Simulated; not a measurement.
**Hf2S: one candidate structure**

Aim: relax Hf2S from this start, 3R molybdenite type (R3m, No. 160), and see where it ends.

Computed with an electronic-structure code (DFT PBE, scalar-relativistic, plane waves, PAW, unless a step's input says otherwise).

### 1 The structure to begin with

Symmetry: R3m, No. 160, trigonal system. Conventional cell: a = 3.218 Å, b = 3.218 Å, c = 18.691 Å, α = 90.00°, β = 90.00°, γ = 120.00°. Around Hf (site symmetry 3m) lie 3 S at 2.41 Å. S (site symmetry 3m) is surrounded by 6 Hf at 2.41 Å.

Structure file:

```
CELL_PARAMETERS angstrom
1.60910 0.92901 6.23019
-1.60910 0.92901 6.23019
0.00000 -1.85803 6.23019
ATOMIC_POSITIONS crystal
Hf 0.74840 0.74840 0.74840
Hf 0.58490 0.58490 0.58490
S 0.00000 0.00000 0.00000
```

### 2 Quick check of gap, pressure and forces

Contents of input.yaml:

```yaml
crystal:
  lattice:
    - [1.6090989892, 0.9290137345, 6.230187727]
    - [-1.6090989892, 0.9290137345, 6.230187727]
    - [0.0, -1.858027469, 6.230187727]
  atoms:
    - { symbol: Hf, position: [0.7484, 0.7484, 0.7484] }
    - { symbol: Hf, position: [0.5849, 0.5849, 0.5849] }
    - { symbol: S, position: [0.0, 0.0, 0.0] }
basis:
  ecutwfc: 420
kpoints:
  mp_grid: { grid: [6, 6, 6] }
hamiltonian:
  xc: pbe
scf:
  occupations: { method: gaussian, width: 0.1 }
  lower_state_search: "off"
output:
  forces: true
  stress: true
  eigenvalues: true
```

Started as:

```
dft run input.yaml --threads 1 --pin off --max-ram 2560MiB --backend cpu --events-out ev --progress --plain --runs-dir out
```

The program printed (excerpt; [...] marks lines left out):

```text
Warning: RAYON_NUM_THREADS=1 ignored (pool sized by the plan → 1); use --threads N
[...]
Pseudopotentials: kind: paw
Pseudopotential: Hf, paw, valence charge 26, recommended cutoff 420 eV (normal), Hf.paw
Pseudopotential: S, paw, valence charge 6, recommended cutoff 420 eV (normal), S.paw
Functional definition: PBE
[...]
Crystal: 3 atoms, lattice volume = 55.880 Å³
Basis set: ecut = 420 eV, 1077 PW (Γ), FFT grids on a1−a3, a2−a3, a3, exchange–correlation on 48×48×90 points (8 copies of the dense FFT grid, shifted against one another)
Bands: 35, of which v1, the nominal top of the filled ones, is band 29 counted from 1 (28 counted from 0)
Symmetry: 6 space group operations
Space group: R3m (ITA 160), of the structure as read, at distance tolerance 3.8e-5 Å
k-points: 32 of 216 (time reversal used)
[...]
SCF iter   1: F=—  HF=-32346.223205 eV  |F-HF|=—  |Δ(HF+E_count)|=         —  Δρ=7.47e-3  dr2=1.28e-1  ethr=1.77e-3  ⟨swp⟩=5.2  Hψ=4026  notcnv=0
[...]
SCF iter   8: F=-32346.198367 eV  HF=-32346.198367 eV  |F-HF|=4.30e-8  |Δ(HF+E_count)|=   2.59e-7  Δρ=1.20e-5  dr2=5.29e-8  ethr=1.72e-10  ⟨swp⟩=7.7  Hψ=5402  notcnv=0
[...]
SCF converged after 8 iterations
Free energy (F): -32346.198367 eV
[...]
E sigma→0 (E₀):  -32346.195208 eV
Entropy (-TS):   -0.006317 eV (-2.106 meV/atom)
Fermi energy:    18.865074 eV
[...]
--- Forces (eV/Å), atoms counted from 1 ---
  atom   1  Hf    -0.00000000     0.00000000     4.61778730
  atom   2  Hf     0.00000000    -0.00000000    -4.89702391
  atom   3  S      0.00000000     0.00000000     0.27920479
[...]
--- Stress (GPa, compression-positive) ---
       19.372001       0.000000       0.000000
        0.000000      19.372001       0.000000
        0.000000       0.000000      22.069884
  P = ⅓ Tr σ = 20.2713 GPa (202.713 kbar)
--- Band table (eV; the first three rows and the last of 32) ---
[...]
```

Wall time 4.2 s (1 thread of Intel Xeon Platinum 8488C (Sapphire Rapids), shared host); peak memory 0.37 GiB.

From the probe: pressure 20.3 GPa, largest force 4.90 eV/Å, gap on this mesh none (metal). Stress or forces are large, so a loose relaxation on a coarse mesh comes first.

### 3 Rough relaxation on the coarse mesh

Edit input.yaml of step 2 so:

```diff
@@ -22 +22,6 @@
   eigenvalues: true
+relax:
+  adjacent_minimum: "off"
+  f_tol: 0.04
+  max_steps: 70
+  cell: { stress_tol: 0.4 }
```

Started as:

```
dft run input.yaml --threads 1 --pin off --max-ram 2560MiB --backend cpu --events-out ev --progress --plain --runs-dir out
```

The program printed:

```text
Warning: RAYON_NUM_THREADS=1 ignored (pool sized by the plan → 1); use --threads N
basis.fft_grid_basis auto: the FFT boxes are laid along the combinations [[1, 0, -1], [0, 1, -1], [0, 0, 1]] of the cell's own vectors, 3.218, 3.218 and 6.501 Å long. The dense box has 24×24×45 points. Along the cell's own vectors, as sized, it would have 45×45×45, 3.52 times as many. Of the 6 symmetry operations that the crystal satisfies within crystal.symmetry.tolerance (time reversal apart; of a slab, those that keep its plane) the dense box along the cell's own vectors carries 6, and the one as laid loses 4 of those. basis.fft_grid_basis: typed keeps the cell's own vectors: state it where this run's energies or levels are differenced outside the engine with another run's, or held beside a run that keeps those vectors.
Engine: dft, x86_64-unknown-linux-gnu
[... 4 set-up lines as earlier in the session ...]
  parameter kappa = 0.804
  parameter beta = 0.06672455060314922
  exchange = pbe_x(kappa = kappa, mu = beta*pi^2/3)
  correlation = pbe_c(beta = beta)
Crystal: 3 atoms, lattice volume = 55.880 Å³
Basis set: ecut = 420 eV, 1077 PW (Γ), FFT grids on a1−a3, a2−a3, a3, exchange–correlation on 48×48×90 points (8 copies of the dense FFT grid, shifted against one another)
Bands: 35, of which v1, the nominal top of the filled ones, is band 29 counted from 1 (28 counted from 0)
[... 2 set-up lines as earlier in the session ...]
k-points: 32 of 216 (time reversal used)
Non-local potential: Hf, projectors of the file, l = 0: 3, l = 1: 2, l = 2: 2, l = 3: 3
Non-local potential: S, projectors of the file, l = 0: 2, l = 1: 2, l = 2: 2
PAW form: soft (Blöchl's): semilocal exchange-correlation on the pseudo side does not see the compensation charge
PAW one-centre angular grid: Hf, 590 points (default); XC on 64 Gauss nodes
PAW one-centre angular grid: S, 110 points (default); XC on 64 Gauss nodes
Initial density: superposition of atomic densities (neutral atoms: chi_scale 0, normalization atom), corrected by the library's trained network
Initial wavefunctions: pseudopotential atomic-orbital guess
Functional: x = pbe(κ = 0.804, μ = 0.2195149727645171), c = pbe(β = 0.06672455060314922)
SCF iter   1: F=—  HF=-32346.223205 eV  |F-HF|=—  |Δ(HF+E_count)|=         —  Δρ=7.47e-3  dr2=1.28e-1  ethr=1.77e-3  ⟨swp⟩=5.2  Hψ=4026  notcnv=0
preconditioner: auto → Kerker (q_TF=auto, 2.745 Å⁻¹)  [metal: Δε(μ)=0.091 eV  Ē_g=17.258 eV  σ=0.100 eV  W_gap=0.46  n_scr=22 (ndim 8)  ℏωp=36.5 eV  f_vac=0.000  D(μ)=1.16/eV (n_scr^D=2)]
SCF iter   2: F=—  HF=-32346.208434 eV  |F-HF|=—  |Δ(HF+E_count)|=   1.48e-2  Δρ=4.76e-3  dr2=5.66e-2  ethr=2.21e-4  ⟨swp⟩=1.0  Hψ=1376  notcnv=0
preconditioner: auto → Resta (q_TF=auto, 2.745 Å⁻¹)  ε∞=5.5  [insulator: Δε(μ)=0.102 eV  Ē_g=17.264 eV  σ=0.100 eV  W_gap=0.52  n_scr=22 (ndim 8)  ℏωp=36.5 eV  f_vac=0.000  D(μ)=1.16/eV (n_scr^D=2)  ε∞_Penn≈5.5]
SCF iter   3: F=—  HF=-32346.199145 eV  |F-HF|=—  |Δ(HF+E_count)|=   9.29e-3  Δρ=1.26e-3  dr2=1.20e-3  ethr=9.76e-5  ⟨swp⟩=2.1  Hψ=1455  notcnv=0
SCF iter   4: F=—  HF=-32346.198470 eV  |F-HF|=—  |Δ(HF+E_count)|=   6.75e-4  Δρ=6.50e-4  dr2=2.71e-4  ethr=2.06e-6  ⟨swp⟩=2.1  Hψ=2029  notcnv=0  defer=3
SCF iter   5: F=—  HF=-32346.198328 eV  |F-HF|=—  |Δ(HF+E_count)|=   1.42e-4  Δρ=2.79e-4  dr2=5.83e-5  ethr=4.68e-7  ⟨swp⟩=2.0  Hψ=2004  notcnv=0  defer=3
SCF iter   6: F=—  HF=-32346.198367 eV  |F-HF|=—  |Δ(HF+E_count)|=   3.92e-5  Δρ=7.98e-5  dr2=4.37e-6  ethr=1.00e-7  ⟨swp⟩=2.0  Hψ=1177  notcnv=0  defer=9
SCF iter   7: F=—  HF=-32346.198367 eV  |F-HF|=—  |Δ(HF+E_count)|=   4.13e-7  Δρ=1.80e-5  dr2=2.03e-7  ethr=7.53e-9  ⟨swp⟩=2.2  Hψ=2049  notcnv=0  defer=11
SCF iter   8: F=-32346.198367 eV  HF=-32346.198367 eV  |F-HF|=4.33e-8  |Δ(HF+E_count)|=   2.59e-7  Δρ=1.20e-5  dr2=5.32e-8  ethr=1.72e-10  ⟨swp⟩=10.3  Hψ=5809  notcnv=0
SCF 1 converged in 8 iterations: F = -32346.198367 eV  dr2 = 5.32e-8
relax step   1: F+E_penalty+E_count = -32346.19836653 eV  Δ(F+E_penalty+E_count) = +0.000e0 eV  max|allowed force component| = 4.897e0 eV/Å  Δτ_max = 0.0000 Å  P = +20.271 GPa  Ω = 55.880 Å³  (8 SCF iters, dr2 threshold 1.00e-7 eV, accepted)
Crystal: 3 atoms, lattice volume = 56.997 Å³
Basis set: ecut = 420 eV, 1155 PW (Γ), FFT grids on a1−a3, a2−a3, a3, exchange–correlation on 48×48×90 points (8 copies of the dense FFT grid, shifted against one another)
Initial density: handed on by an earlier stage of this run
Initial wavefunctions: those handed on with the density
SCF iter   1: F=—  HF=-32347.887677 eV  |F-HF|=—  |Δ(HF+E_count)|=         —  Δρ=3.05e-2  dr2=2.28e0  ethr=3.10e-3  ⟨swp⟩=7.5  Hψ=4644  notcnv=0
preconditioner: auto → Kerker (q_TF=auto, 2.736 Å⁻¹)  [metal: Δε(μ)=0.023 eV  Ē_g=17.061 eV  σ=0.100 eV  W_gap=0.13  n_scr=22 (ndim 8)  ℏωp=36.1 eV  f_vac=0.000  D(μ)=1.92/eV (n_scr^D=16)]
SCF iter   2: F=—  HF=-32347.654487 eV  |F-HF|=—  |Δ(HF+E_count)|=   2.33e-1  Δρ=1.88e-2  dr2=1.09e0  ethr=3.10e-3  ⟨swp⟩=2.0  Hψ=1519  notcnv=0  defer=41
SCF iter   3: F=—  HF=-32347.446824 eV  |F-HF|=—  |Δ(HF+E_count)|=   2.08e-1  Δρ=4.28e-3  dr2=2.05e-2  ethr=1.87e-3  ⟨swp⟩=3.0  Hψ=1475  notcnv=0  defer=41
SCF iter   4: F=—  HF=-32347.446221 eV  |F-HF|=—  |Δ(HF+E_count)|=   6.03e-4  Δρ=2.39e-3  dr2=4.56e-3  ethr=3.53e-5  ⟨swp⟩=2.0  Hψ=2383  notcnv=0  defer=42
SCF iter   5: F=—  HF=-32347.441226 eV  |F-HF|=—  |Δ(HF+E_count)|=   4.99e-3  Δρ=9.73e-4  dr2=8.51e-4  ethr=7.86e-6  ⟨swp⟩=2.0  Hψ=1975  notcnv=0  defer=42
SCF iter   6: F=—  HF=-32347.441039 eV  |F-HF|=—  |Δ(HF+E_count)|=   1.87e-4  Δρ=3.51e-4  dr2=7.68e-5  ethr=1.47e-6  ⟨swp⟩=2.1  Hψ=1613  notcnv=0  defer=42
SCF iter   7: F=—  HF=-32347.441077 eV  |F-HF|=—  |Δ(HF+E_count)|=   3.82e-5  Δρ=9.40e-5  dr2=6.78e-6  ethr=1.32e-7  ⟨swp⟩=2.0  Hψ=1748  notcnv=0  defer=42
SCF iter   8: F=—  HF=-32347.441072 eV  |F-HF|=—  |Δ(HF+E_count)|=   4.78e-6  Δρ=7.20e-5  dr2=3.91e-6  ethr=1.17e-8  ⟨swp⟩=2.2  Hψ=2027  notcnv=0  defer=42
SCF iter   9: F=—  HF=-32347.441071 eV  |F-HF|=—  |Δ(HF+E_count)|=   1.53e-6  Δρ=3.05e-5  dr2=6.60e-7  ethr=6.74e-9  ⟨swp⟩=2.0  Hψ=1946  notcnv=0  defer=42
SCF iter  10: F=-32347.441070 eV  HF=-32347.441070 eV  |F-HF|=6.70e-8  |Δ(HF+E_count)|=   2.58e-7  Δρ=7.88e-6  dr2=4.02e-8  ethr=5.17e-10  ⟨swp⟩=10.7  Hψ=5121  notcnv=0
SCF 2 converged in 10 iterations: F = -32347.441070 eV  dr2 = 4.02e-8
relax step   2: F+E_penalty+E_count = -32347.44107018 eV  Δ(F+E_penalty+E_count) = -1.243e0 eV  max|allowed force component| = 1.636e0 eV/Å  Δτ_max = 0.1941 Å  P = +4.586 GPa  Ω = 56.997 Å³  energy of the carried Pulay correction = -3.825e-4 eV  (10 SCF iters, dr2 threshold 3.00e-7 eV, accepted)
Crystal: 3 atoms, lattice volume = 55.163 Å³
Basis set: ecut = 420 eV, 1087 PW (Γ), FFT grids on a1−a3, a2−a3, a3, exchange–correlation on 48×48×90 points (8 copies of the dense FFT grid, shifted against one another)
iter 1 solved again at ethr=1.72e-3 eV; its pass at ethr=3.10e-3 eV (dr2=9.97e-1 eV) is discarded
SCF iter   1: F=—  HF=-32347.864272 eV  |F-HF|=—  |Δ(HF+E_count)|=         —  Δρ=2.23e-2  dr2=1.01e0  ethr=1.72e-3  ⟨swp⟩=1.0  Hψ=6340  notcnv=0
preconditioner: auto → Kerker (q_TF=auto, 2.751 Å⁻¹)  [metal: Δε(μ)=0.037 eV  Ē_g=17.113 eV  σ=0.100 eV  W_gap=0.20  n_scr=22 (ndim 8)  ℏωp=36.7 eV  f_vac=0.000  D(μ)=2.42/eV (n_scr^D=22)]
SCF iter   2: F=—  HF=-32347.747295 eV  |F-HF|=—  |Δ(HF+E_count)|=   1.17e-1  Δρ=1.37e-2  dr2=4.69e-1  ethr=1.72e-3  ⟨swp⟩=2.0  Hψ=1331  notcnv=0
SCF iter   3: F=—  HF=-32347.654669 eV  |F-HF|=—  |Δ(HF+E_count)|=   9.26e-2  Δρ=3.28e-3  dr2=1.33e-2  ethr=8.08e-4  ⟨swp⟩=3.9  Hψ=2336  notcnv=0  defer=2
SCF iter   4: F=—  HF=-32347.645979 eV  |F-HF|=—  |Δ(HF+E_count)|=   8.69e-3  Δρ=2.25e-3  dr2=5.85e-3  ethr=2.29e-5  ⟨swp⟩=2.1  Hψ=2345  notcnv=0  defer=2
SCF iter   5: F=—  HF=-32347.644661 eV  |F-HF|=—  |Δ(HF+E_count)|=   1.32e-3  Δρ=1.03e-3  dr2=1.20e-3  ethr=1.01e-5  ⟨swp⟩=2.1  Hψ=1243  notcnv=0  defer=2
SCF iter   6: F=—  HF=-32347.644387 eV  |F-HF|=—  |Δ(HF+E_count)|=   2.74e-4  Δρ=2.71e-4  dr2=5.41e-5  ethr=2.06e-6  ⟨swp⟩=2.0  Hψ=1773  notcnv=0  defer=2
SCF iter   7: F=—  HF=-32347.644407 eV  |F-HF|=—  |Δ(HF+E_count)|=   1.98e-5  Δρ=1.98e-4  dr2=2.82e-5  ethr=9.33e-8  ⟨swp⟩=3.0  Hψ=2354  notcnv=0  defer=2
SCF iter   8: F=—  HF=-32347.644382 eV  |F-HF|=—  |Δ(HF+E_count)|=   2.48e-5  Δρ=7.12e-5  dr2=2.17e-6  ethr=4.86e-8  ⟨swp⟩=3.6  Hψ=2524  notcnv=0  defer=2
SCF iter   9: F=-32347.644382 eV  HF=-32347.644382 eV  |F-HF|=7.53e-9  |Δ(HF+E_count)|=   1.67e-7  Δρ=1.58e-5  dr2=1.18e-7  ethr=5.17e-10  ⟨swp⟩=9.0  Hψ=6726  notcnv=0
SCF 3 converged in 9 iterations: F = -32347.644382 eV  dr2 = 1.18e-7
relax step   3: F+E_penalty+E_count = -32347.64438209 eV  Δ(F+E_penalty+E_count) = -2.033e-1 eV  max|allowed force component| = 3.935e-2 eV/Å  Δτ_max = 0.1342 Å  P = +8.039 GPa  Ω = 55.163 Å³  energy of the carried Pulay correction = +2.496e-4 eV  (9 SCF iters, dr2 threshold 3.00e-7 eV, accepted)
[... 14 lines left out ...]
relax step   4: F+E_penalty+E_count = -32347.69451008 eV  Δ(F+E_penalty+E_count) = -5.013e-2 eV  max|allowed force component| = 3.780e-1 eV/Å  Δτ_max = 0.0355 Å  P = -0.610 GPa  Ω = 58.794 Å³  energy of the carried Pulay correction = -9.818e-4 eV  (9 SCF iters, dr2 threshold 3.00e-7 eV, accepted)
[... 12 lines left out ...]
relax step   5: F+E_penalty+E_count = -32347.71427536 eV  Δ(F+E_penalty+E_count) = -1.977e-2 eV  max|allowed force component| = 1.757e-1 eV/Å  Δτ_max = 0.0193 Å  P = +0.674 GPa  Ω = 58.050 Å³  energy of the carried Pulay correction = -7.360e-4 eV  (7 SCF iters, dr2 threshold 3.00e-7 eV, accepted)
[... 10 lines left out ...]
relax step   6: F+E_penalty+E_count = -32347.71910593 eV  Δ(F+E_penalty+E_count) = -4.831e-3 eV  max|allowed force component| = 1.884e-2 eV/Å  Δτ_max = 0.0166 Å  P = -0.206 GPa  Ω = 58.305 Å³  energy of the carried Pulay correction = -8.206e-4 eV  (6 SCF iters, dr2 threshold 3.00e-7 eV, accepted)
[... 10 lines left out ...]
relax step   7: F+E_penalty+E_count = -32347.71948059 eV  Δ(F+E_penalty+E_count) = -3.747e-4 eV  max|allowed force component| = 3.010e-3 eV/Å  Δτ_max = 0.0018 Å  P = -0.003 GPa  Ω = 58.243 Å³  energy of the carried Pulay correction = -7.999e-4 eV  (5 SCF iters, dr2 threshold 3.00e-7 eV, accepted)
Initial wavefunctions: pseudopotential atomic-orbital guess (no wavefunctions were taken with the density)
iter 1 solved again at ethr=6.38e-8 eV; its pass at ethr=3.10e-3 eV (dr2=3.70e-5 eV) is discarded
SCF iter   1: F=—  HF=-32347.720094 eV  |F-HF|=—  |Δ(HF+E_count)|=         —  Δρ=7.65e-5  dr2=5.83e-7  ethr=6.38e-8  ⟨swp⟩=3.3  Hψ=6990  notcnv=0
preconditioner: auto → Kerker (q_TF=auto, 2.726 Å⁻¹)  [metal: Δε(μ)=0.016 eV  Ē_g=17.062 eV  σ=0.100 eV  W_gap=0.09  n_scr=22 (ndim 8)  ℏωp=35.8 eV  f_vac=0.000  D(μ)=2.93/eV (n_scr^D=28)]
SCF iter   2: F=—  HF=-32347.720112 eV  |F-HF|=—  |Δ(HF+E_count)|=   1.80e-5  Δρ=4.10e-5  dr2=2.92e-7  ethr=1.01e-9  ⟨swp⟩=2.7  Hψ=2238  notcnv=0
SCF iter   3: F=—  HF=-32347.720112 eV  |F-HF|=—  |Δ(HF+E_count)|=   7.51e-8  Δρ=2.64e-5  dr2=1.06e-7  ethr=5.03e-10  ⟨swp⟩=2.0  Hψ=1758  notcnv=0
SCF iter   4: F=—  HF=-32347.720112 eV  |F-HF|=—  |Δ(HF+E_count)|=   1.23e-7  Δρ=3.08e-6  dr2=7.64e-9  ethr=1.82e-10  ⟨swp⟩=2.8  Hψ=2024  notcnv=0
SCF iter   5: F=-32347.720112 eV  HF=-32347.720112 eV  |F-HF|=1.29e-9  |Δ(HF+E_count)|=   1.59e-9  Δρ=9.96e-7  dr2=1.37e-9  ethr=3.31e-12  ⟨swp⟩=5.2  Hψ=4499  notcnv=0
SCF 8 converged in 5 iterations: F = -32347.720112 eV  dr2 = 1.37e-9
relax step   8: F+E_penalty+E_count = -32347.72011205 eV  Δ(F+E_penalty+E_count) = -6.315e-4 eV  max|allowed force component| = 3.043e-3 eV/Å  Δτ_max = 0.0000 Å  P = -0.018 GPa  Ω = 58.243 Å³  stress off target by 2.32e-2 GPa  SCF on the basis re-selected at this cell (its energy is not comparable with the rows above)  (5 SCF iters)
basis re-selected at this cell: Δ(F+E_penalty+E_count) = -6.315e-4 eV, ΔP = -0.015 GPa vs the last step (what re-selecting the basis moved, of the pressure what is left beyond the Pulay correction that the steps carried, after the strain that the cell walked since its last selection, with what the two solves' SCF thresholds leave and, on support functions, any second-order correction that the steps lacked; it is no measure of the basis error at this ecutwfc). This SCF's stress stands 2.32e-2 GPa from its target on what of the cell is left free (relax.cell.stress_tol is 4.00e-1 GPa) and its largest allowed force component is 3.04e-3 eV/Å (relax.f_tol is 4.00e-2 eV/Å): within both
SCF converged after 5 iterations
Free energy (F): -32347.720112 eV
Harris-Foulkes:  -32347.720112 eV  (|F-HF|=1.29e-9)
Internal energy: -32347.705458 eV  (E = F + TS)
E sigma→0 (E₀):  -32347.712785 eV
Entropy (-TS):   -0.014654 eV (-4.885 meV/atom)
Fermi energy:    18.308960 eV
--- Per-component energies (eV) ---
  E_band       = 29.612162
  E_kinetic    = 955.416941
  E_local      = -11147.221110  (includes V_loc(G=0)·N_el)
  E_nonlocal   = -2460.994701
  E_hartree    = 5230.415246
  E_xc         = -698.133084
  E_vxc        = -621.244869  (∫ρ·V_xc dr)
  E_paw        = -14454.552839  (= ΣΔE_a)
  E_vpaw       = 2842.826330  (= ΣTr[D̂ρ^β])
  E_aug_tail   = -0.000001  (compensation charges beyond the density's cutoff)
  E_ewald      = -9772.635911
  E_smearing   = -0.014654  (= −TS)
  E_closure    = 0.000000  (closes the sum)
  Σ components = -32347.720112   (vs F -32347.720112, Δ=0.00e0)
--- Forces (eV/Å), atoms counted from 1 ---
  atom   1  Hf    -0.00000000    -0.00000000    -0.00286980
  atom   2  Hf    -0.00000000    -0.00000000    -0.00018342
  atom   3  S      0.00000000    -0.00000000     0.00303755
  max |Σ_I F_I| component: 1.57e-5 eV/Å
--- Stress (GPa, compression-positive) ---
       -0.015457       0.000000       0.000000
        0.000000      -0.015457      -0.000000
        0.000000      -0.000000      -0.023172
  P = ⅓ Tr σ = -0.0180 GPa (-0.180 kbar)
--- Band table (eV; the first three rows and the last of 32) ---
  k-point 0: bands = ["-43.9470", "-43.8950", "-12.9297", "-12.4277", "-12.4259", "-12.4259", "-12.3544", "-12.3544", "2.9527", "6.0866", "6.0906", "6.0906", "6.0957", "6.1032", "6.1032", "6.1186", "6.1332", "6.1332", "6.1389", "6.1498", "6.1498", "6.1566", "6.1750", "11.3109", "13.5293", "15.3198", "15.3198", "18.0068", "18.2759", "18.7950", "18.7950", "19.8940", "19.8940", "21.0236", "21.0236"]
  k-point 1: bands = ["-43.9403", "-43.8914", "-12.8911", "-12.5638", "-12.4552", "-12.4526", "-12.3968", "-12.3713", "3.2292", "6.0890", "6.0943", "6.0954", "6.1017", "6.1033", "6.1052", "6.1250", "6.1312", "6.1333", "6.1434", "6.1460", "6.1471", "6.1501", "6.1651", "11.6606", "13.3614", "14.7430", "15.0783", "17.4007", "18.1922", "18.5483", "19.3882", "20.0198", "20.0897", "21.1420", "21.4663"]
  k-point 2: bands = ["-43.9266", "-43.8846", "-12.8358", "-12.7669", "-12.5958", "-12.5111", "-12.4268", "-12.4074", "3.8232", "6.0843", "6.0995", "6.0997", "6.1082", "6.1102", "6.1220", "6.1255", "6.1283", "6.1359", "6.1369", "6.1447", "6.1504", "6.1538", "6.1594", "11.7356", "12.3049", "14.6427", "15.6907", "16.9048", "17.3398", "18.2676", "19.5376", "21.1495", "21.4943", "21.5745", "22.1548"]
  k-point 31: bands = ["-43.9454", "-43.8965", "-12.8351", "-12.5307", "-12.4325", "-12.4325", "-12.3477", "-12.3477", "3.0590", "6.0876", "6.0880", "6.0880", "6.1008", "6.1043", "6.1043", "6.1102", "6.1310", "6.1310", "6.1414", "6.1542", "6.1542", "6.1566", "6.1750", "10.4190", "15.1282", "15.2452", "15.2452", "16.4720", "18.9078", "18.9078", "19.7871", "19.7871", "20.2638", "21.3937", "21.3937"]
--- Relaxed structure (7 steps of the walk, 7 accepted, 1 SCFs on fresh bases) ---
  F+E_penalty+E_count = -32347.72011205 eV   max|allowed force component| = 3.043e-3 eV/Å   (the final SCF, on the basis selected at the relaxed cell)
  cell:  # Å, volume = 58.2426 Å³
    - [1.6670924714895918, 0.9624962871785153, 6.0496582463949755]
    - [-1.6670924714895918, 0.9624962871785153, 6.0496582463949755]
    - [5.395488280468854e-34, -1.9249925743570293, 6.0496582463949755]
  atoms:
    - { symbol: Hf, position: [0.765414354494623, 0.765414354494623, 0.765414354494623] }
    - { symbol: Hf, position: [0.5673562619284781, 0.5673562619284781, 0.5673562619284781] }
    - { symbol: S, position: [0.0005293835768992964, 0.0005293835768992964, 0.0005293835768992962] }
```

Run time: 46 s. Hardware: 1 thread of Intel Xeon Platinum 8488C (Sapphire Rapids), shared host; peak memory 0.38 GiB.

Step by step:

| step | energy from step 1 (eV/cell) | largest force component (eV/Å) | pressure (GPa) | volume (Å³) |
| --- | --- | --- | --- | --- |
| 1 | 0.0000 | 4.8970 | 20.27 | 55.88 |
| 2 | -1.2427 | 1.6355 | 4.59 | 57.00 |
| 3 | -1.4460 | 0.0394 | 8.04 | 55.16 |
| 4 | -1.4961 | 0.3780 | -0.61 | 58.79 |
| 5 | -1.5159 | 0.1757 | 0.67 | 58.05 |
| 6 | -1.5207 | 0.0188 | -0.21 | 58.31 |
| 7 | -1.5211 | 0.0030 | 0.00 | 58.24 |
| 8 | -1.5217 | 0.0030 | -0.02 | 58.24 |

Step 1 is the start. Step 8 repeats the geometry before it on a plane-wave basis chosen anew for that cell, so its energy need not be comparable with the rows above.

Lengths and angles in the start's conventional setting:

|  | before | after | change |
| --- | --- | --- | --- |
| a (Å) | 3.218 | 3.334 | +3.6 % |
| b (Å) | 3.218 | 3.334 | +3.6 % |
| c (Å) | 18.691 | 18.149 | -2.9 % |
| volume (Å³/atom) | 18.63 | 19.41 | +4.2 % |
| shortest distance (Å) | 2.405 | 2.624 | +9.1 % |
| space group (0.01 Å) | R3m | R3m | same |

Forces and stress were held to the start's 6 operations: a distortion of lower symmetry was not tested.

[end of part 1 of 2]
